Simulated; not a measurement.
# Cl2GeH2S: the cost of one run

All numbers are computed with the Python package of the program. Level of theory: r2SCAN0/def2-TZVP.

### Step 1. The system

Bond lengths: S1–Ge2 2.178 Å, Ge2–Cl3 2.138 Å, Ge2–Cl4 2.102 Å, S1–H5 1.451 Å, Ge2–H6 1.556 Å. Angles: S1–Ge2–Cl3 107.9°, S1–Ge2–Cl4 110.6°, S1–Ge2–H6 109.5°, Cl3–Ge2–Cl4 107.9°, Cl3–Ge2–H6 110.1°, Cl4–Ge2–H6 110.8°, Ge2–S1–H5 92.6°.

The script holds or builds the structure itself.

### Step 2. The script

Input file run_tae.py:

```python
"""Energy to split Cl2GeH2S into its atoms."""

from collections import Counter

import dft as az
from ase import Atoms


def energy(molecule, charge=0, unpaired=0):
    calc = molecule.calculation().basis(gaussian="def2-TZVP").functional("R2SCAN0")
    if charge:
        calc = calc.charge(charge)
    if unpaired:
        calc = calc.spin("collinear", total=unpaired)
    return calc.run(threads=1, pin="off").report["free_energy_ev"]


def main() -> None:
    atoms = Atoms(["S", "Ge", "Cl", "Cl", "H", "H"], positions=[
        (0.1036, 1.3035, -1.191),
        (0.2256, -0.3033, 0.2738),
        (2.1462, -1.224, 0.0836),
        (-1.234, -1.7657, -0.1116),
        (-1.2537, 1.6411, -0.8056),
        (0.0543, 0.2845, 1.7045),
    ])
    system = az.Crystal.molecule_from_ase(atoms)

    # Hund ground states
    unpaired = {"S": 2, "Ge": 2, "Cl": 1, "H": 1}
    counts = Counter(site.symbol for site in system.cartesian_sites)
    atom_energy = {s: energy(az.Crystal.molecule().atom(s, (0, 0, 0)), 0, unpaired[s]) for s in counts}
    whole = energy(system, 0, 0)
    for s, e in atom_energy.items():
        print(f"{s:2s} x{counts[s]}  {e:14.5f} eV")
    print(f"Cl2GeH2S: {whole:.5f} eV")
    split = sum(counts[s] * e for s, e in atom_energy.items()) - whole
    print(f"atomisation energy (no zero-point term): {23.060548 * split:.1f} kcal/mol, {split / sum(counts.values()):.3f} eV an atom")


if __name__ == "__main__":
    main()
```

### Step 3. The calls as engine input

The engine receives this input (first run):

```yaml
crystal:
  periodic: [false, false, false]
  atoms:
    - { symbol: S, position_ang: [0.0, 0.0, 0.0] }
basis:
  gaussian:
    orbitals: def2-TZVP
hamiltonian:
  xc: r2scan0
magnetization:
  spin_polarized: true
  initial_magnetization: 2.0
```

### Step 4. Running it

Started as:

```sh
python run_tae.py
```

**Question.** How long does this script take on 1 thread of Arm Neoverse V1, shared host, and how much memory does it need?

About 18 s, with a peak of 0.5 GiB.
